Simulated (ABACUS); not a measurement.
# Hf2Pd2Se2Br2O3 (Cm) in ABACUS: notebook

The runs below take Hf2Pd2Se2Br2O3 through single point, with PBEsol, PBE.

Everything below comes from runs of ABACUS 3.10.1. Logs are shortened: lines on timing, memory, paths and dates and some standing lists are left out, and cuts for length are marked.

## 1. The structure

It takes space group Cm (No. 8, monoclinic). Conventional cell: a = 15.354 Å, b = 3.419 Å, c = 13.208 Å, α = 90.00°, β = 107.63°, γ = 90.00°. Around Hf (site symmetry m) lie 3 O at 1.97 to 2.13 Å. Hf (site symmetry m) has 3 O at 1.87 to 2.09 Å as nearest neighbours. Pd (site symmetry m) has 2 O at 2.23 Å and 2 Se at 2.41 Å as nearest neighbours. Pd (site symmetry m) is surrounded by 4 Se at 2.42 to 2.60 Å. Br (site symmetry m) is surrounded by 3 Hf at 2.82 to 3.06 Å and 3 O at 3.21 to 3.22 Å. Br (site symmetry m) has 2 Hf at 2.73 Å as nearest neighbours. Se (site symmetry m) is surrounded by 2 Pd at 2.42 Å and 1 Hf at 2.76 Å. Around Se (site symmetry m) lie 4 Pd at 2.41 to 2.60 Å.

The cell was built by a generator and needn't be a form met in nature.

## 2. Single point, PBEsol

Input file run_abacus.py:

```python
"""ABACUS run from a structure file: ASE reads it, the script writes STRU, KPT and INPUT."""
import re
import subprocess
from ase.io import read
from ase.units import Bohr

atoms = read("Hf2Pd2Se2Br2O3.cif")
atoms = atoms[(-atoms.numbers).argsort(kind="stable")]  # ABACUS lists atoms element by element
pseudo = {'Hf': 'hf_pbe_v1.uspp.F.UPF', 'Pd': 'pd_pbe_v1.4.uspp.F.UPF', 'Br': 'br_pbe_v1.4.uspp.F.UPF', 'Se': 'se_pbe_v1.uspp.F.UPF', 'O': 'o_pbe_v1.2.uspp.F.UPF'}
orbital = {}
magmoms = None
kmesh = [5, 5, 1]
params = {
    'suffix': 'Hf2Pd2Se2Br2O3',
    'calculation': 'scf',
    'basis_type': 'pw',
    'pseudo_dir': './',
    'symmetry': 1,
    'dft_functional': 'pbesol',
    'ecutwfc': 40,
    'pseudo_rcut': 10,
    'nspin': 1,
    'nbands': 66,
    'ks_solver': 'dav',
    'smearing_method': 'fd',
    'smearing_sigma': 0.00367493,
    'scf_thr': 1e-08,
    'scf_nmax': 100,
    'mixing_type': 'broyden',
    'mixing_beta': 0.7,
    'cal_force': 1,
    'cal_stress': 1,
    'ecutrho': 320,
    'out_chg': 1,
    'kpar': 8,
}

symbols = atoms.get_chemical_symbols()
elements = list(dict.fromkeys(symbols))
lines = ["ATOMIC_SPECIES"] + [f"{e} {atoms.get_masses()[symbols.index(e)]:.4f} {pseudo[e]}" for e in elements]
if orbital:
    lines += ["", "NUMERICAL_ORBITAL"] + [orbital[e] for e in elements]
lines += ["", "LATTICE_CONSTANT", f"{1 / Bohr:.10f}", "", "LATTICE_VECTORS"]
lines += [" ".join(f"{x:.10f}" for x in v) for v in atoms.cell]
lines += ["", "ATOMIC_POSITIONS", "Direct"]
for e in elements:
    lines += ["", e, "0.0", str(symbols.count(e))]
    for i, p in enumerate(atoms.get_scaled_positions(wrap=False)):
        if symbols[i] == e:
            mag = "" if magmoms is None else " mag " + " ".join(str(x) for x in (magmoms[i] if isinstance(magmoms[i], list) else [magmoms[i]]))
            lines.append(" ".join(f"{x:.10f}" for x in p) + " 1 1 1" + mag)
open("STRU", "w").write("\n".join(lines) + "\n")
open("KPT", "w").write("K_POINTS\n0\nGamma\n%d %d %d 0 0 0\n" % tuple(kmesh))
open("INPUT", "w").write("INPUT_PARAMETERS\n" + "".join(f"{k:<20s}{v}\n" for k, v in params.items()))

done = subprocess.run(['mpirun', '-np', '8', 'abacus'])
if done.returncode:
    raise SystemExit(done.returncode)
log = open("OUT.Hf2Pd2Se2Br2O3/running_scf.log").read()
print("final energy (eV):", re.findall(r"FINAL_ETOT_IS (\S+)", log))
```

Input file Hf2Pd2Se2Br2O3.cif:

```cif
data_Hf2Pd2Se2Br2O3
_cell_length_a 7.86529909
_cell_length_b 7.86529909
_cell_length_c 13.20762642
_cell_angle_alpha 107.19171874
_cell_angle_beta 107.19171874
_cell_angle_gamma 25.10966132
_space_group_name_H-M_alt 'P1'
_space_group_name_Hall 'P 1'
_space_group_IT_number 1
loop_
_space_group_symop_operation_xyz
'x,y,z'
loop_
_atom_site_label
_atom_site_type_symbol
_atom_site_symmetry_multiplicity
_atom_site_Wyckoff_symbol
_atom_site_fract_x
_atom_site_fract_y
_atom_site_fract_z
_atom_site_occupancy
Hf1 Hf 1 a 0.9451400000 0.9451400000 0.0614400000 1
Hf2 Hf 1 a 0.6062800000 0.6062800000 0.2830900000 1
Pd1 Pd 1 a 0.1792000000 0.1792000000 0.5096400000 1
Pd2 Pd 1 a 0.3228600000 0.3228600000 0.7430700000 1
Se1 Se 1 a 0.9223200000 0.9223200000 0.8456600000 1
Se2 Se 1 a 0.7899100000 0.7899100000 0.5880000000 1
Br1 Br 1 a 0.5864500000 0.5864500000 0.0452000000 1
Br2 Br 1 a 0.2460400000 0.2460400000 0.2865100000 1
O1 O 1 a 0.5970100000 0.5970100000 0.4212700000 1
O2 O 1 a 0.3855400000 0.3855400000 0.0730200000 1
O3 O 1 a 0.0309400000 0.0309400000 0.2216900000 1
```

Potentials or basis: GBRV ultrasoft 1.5 PBE, plane waves.

On the command line:

```
$ OMP_NUM_THREADS=1 python run_abacus.py > log
```

running log:

```text
ABACUS v3.10.1

               Atomic-orbital Based Ab-initio Computation at UStc

 ------------------------------------------------------------------------------------

 READING GENERAL INFORMATION
                           global_out_dir = OUT.Hf2Pd2Se2Br2O3/
                           global_in_card = INPUT
                               pseudo_dir = ./
                              orbital_dir =
                                    DSIZE = 8
                                    GSIZE = 1

 READING UNITCELL INFORMATION
                                    ntype = 5
                  lattice constant (Bohr) = 1.88973
              lattice constant (Angstrom) = 1

 READING ATOM TYPE 1
                               atom label = Hf
                      L=0, number of zeta = 1
                      L=1, number of zeta = 1
                      L=2, number of zeta = 1
             number of atom for this type = 2

 READING ATOM TYPE 2
                               atom label = Pd
                      L=0, number of zeta = 1
                      L=1, number of zeta = 1
                      L=2, number of zeta = 1
             number of atom for this type = 2

 READING ATOM TYPE 3
                               atom label = Br
                      L=0, number of zeta = 1
                      L=1, number of zeta = 1
                      L=2, number of zeta = 1
             number of atom for this type = 2

 READING ATOM TYPE 4
                               atom label = Se
                      L=0, number of zeta = 1
                      L=1, number of zeta = 1
                      L=2, number of zeta = 1
             number of atom for this type = 2

 READING ATOM TYPE 5
                               atom label = O
                      L=0, number of zeta = 1
                      L=1, number of zeta = 1
                      L=2, number of zeta = 1
             number of atom for this type = 3

                        TOTAL ATOM NUMBER = 11
DIRECT COORDINATES
    atom                   x                   y                   z     mag                  vx                  vy                  vz
taud_Hf1            0.9451400000        0.9451400000        0.0614400000  0.0000        0.0000000000        0.0000000000        0.0000000000
taud_Hf2            0.6062800000        0.6062800000        0.2830900000  0.0000        0.0000000000        0.0000000000        0.0000000000
taud_Pd1            0.1792000000        0.1792000000        0.5096400000  0.0000        0.0000000000        0.0000000000        0.0000000000
taud_Pd2            0.3228600000        0.3228600000        0.7430700000  0.0000        0.0000000000        0.0000000000        0.0000000000
[... 346 lines left out ...]

 -------------------------------------------
 SELF-CONSISTENT
 -------------------------------------------

                                 init_chg = atomic

 PW ALGORITHM --------------- ION=   1  ELEC=   1--------------------------------

 Density error is 326.927396062
                          Error Threshold = 0.01
----------------------------------------------------------
     Energy           Rydberg                 eV
----------------------------------------------------------
 E_KohnSham     -888.2357316399      -12085.0671175010
 E_Harris       -1019.8264732583     -13875.4510075577
 E_Fermi        0.4206955029         5.7238559627
----------------------------------------------------------
[... 255 lines left out ...]
 Density error is 2.71254006529e-09
                          Error Threshold = 2.14767423733e-11
----------------------------------------------------------
     Energy           Rydberg                 eV
----------------------------------------------------------
 E_KohnSham     -990.6736908785      -13478.8070546384
 E_KS(sigma->0) -990.6736600058      -13478.8066345931
 E_Harris       -990.6743206259      -13478.8156227908
 E_band         -93.6448337877       -1274.1033277756
 E_one_elec     -838.1987033172      -11404.2784213260
 E_Hartree      448.2041825800       6098.1307505206
 E_xc           -344.2371861009      -4683.5871944583
 E_Ewald        -256.4419222949      -3489.0713492841
 E_entropy(-TS) -0.0000617455        -0.0008400906
 E_descf        0.0000000000         0.0000000000
 E_exx          0.0000000000         0.0000000000
 E_Fermi        0.2787098969         3.7920426862
----------------------------------------------------------

 charge density convergence is achieved
 final etot is -13478.807055 eV
 EFERMI = 3.7920426862 eV

 STATE ENERGY(eV) AND OCCUPATIONS    NSPIN == 1
 1/2 kpoint (Cartesian) = 0.0000 0.0000 0.0000 (9531 pws)
       1       -59.1080      0.0800000
       2       -59.0493      0.0800000
       3       -46.1858      0.0800000
       4       -46.1640      0.0800000
       5       -46.1540      0.0800000
       6       -46.1170      0.0800000
[... 58 lines left out ...]
      65        9.25607    2.77411e-49
      66        9.33520    5.69927e-50

 2/2 kpoint (Cartesian) = 0.025428 -0.054259 0.0041386 (9533 pws)
       1       -59.1045       0.320000
       2       -59.0462       0.320000
       3       -46.1929       0.320000
       4       -46.1630       0.320000
       5       -46.1614       0.320000
       6       -46.1160       0.320000
[... 58 lines left out ...]
      65        9.33497    2.29045e-49
      66        9.65821    3.56669e-52

------------------------------------------------------------------------------------------
 TOTAL-FORCE (eV/Angstrom)
------------------------------------------------------------------------------------------
                       Hf1         0.0546323118         0.0121665549         0.1893695859
                       Hf2        -0.0782435502        -0.0174247514         0.0613303999
                       Pd1         0.1729487218         0.0385154876        -0.1275622315
                       Pd2         0.2648177775         0.0589746239         0.1325299746
                       Br1        -0.3334716035        -0.0742637544         0.0866808126
                       Br2        -0.3387833300        -0.0754466700        -0.0095059834
                       Se1        -0.2192301925        -0.0488223195        -0.1236726884
                       Se2        -0.2812159669        -0.0626264824         0.0076786673
                        O1         0.2405788677         0.0535766457        -0.0967082510
                        O2         0.3519529834         0.0783795372        -0.0395461462
                        O3         0.1660139808         0.0369711285        -0.0805941396
------------------------------------------------------------------------------------------

----------------------------------------------------------------
 TOTAL-STRESS (KBAR)
----------------------------------------------------------------
       -17.6039055367         3.1316585148        -6.0807671017
         3.1316585148       -30.9687885734        -1.3541800564
        -6.0807671017        -1.3541800564       -26.0780432334
----------------------------------------------------------------
 TOTAL-PRESSURE: -24.883579 KBAR

 --------------------------------------------
 !FINAL_ETOT_IS -13478.8070546383933106 eV
 --------------------------------------------
```

It took 32 min on 8 MPI ranks of Intel Xeon 6975P-C (Granite Rapids), shared host; peak memory 13 GiB.

Results:

```yaml
Free_energy: -13478.8071 eV
Pressure: -2.5 GPa
Largest_force: 0.363 eV/Å
Band_gap_on_the_k_mesh: 0.61 eV, direct
```

Forces in eV/Å, atoms in the order of the input:
```
Hf   0.055  0.012  0.189
Hf  -0.078 -0.017  0.061
Pd   0.173  0.039 -0.128
Pd   0.265  0.059  0.133
Br  -0.333 -0.074  0.087
Br  -0.339 -0.075 -0.010
Se  -0.219 -0.049 -0.124
Se  -0.281 -0.063  0.008
O    0.241  0.054 -0.097
O    0.352  0.078 -0.040
O    0.166  0.037 -0.081
```

Stress tensor (GPa, compression positive):
```
-1.76  0.31 -0.61
 0.31 -3.10 -0.14
-0.61 -0.14 -2.61
```

Levels at points of the mesh, in eV from the valence-band top:
| k point | band 48 | band 49 | band 50 | band 51 | band 52 | band 53 |
| --- | --- | --- | --- | --- | --- | --- |
| (0.00, 0.00, 0.00) | -0.65 | -0.33 | -0.11 | 1.21 | 2.04 | 2.56 |

Caveat: the k mesh is coarse (spacing up to 0.50 Å⁻¹), so the values aren't converged; there are fewer bands than atomic start orbitals, so a level may be missed at k points of high symmetry; the potentials were made for another functional, which shifts forces and pressure; spin-orbit coupling is left out, which moves the levels of the heavy elements; an odd mesh through Γ misses points on the zone boundary, where band edges often lie.

[end of part 1 of 3]
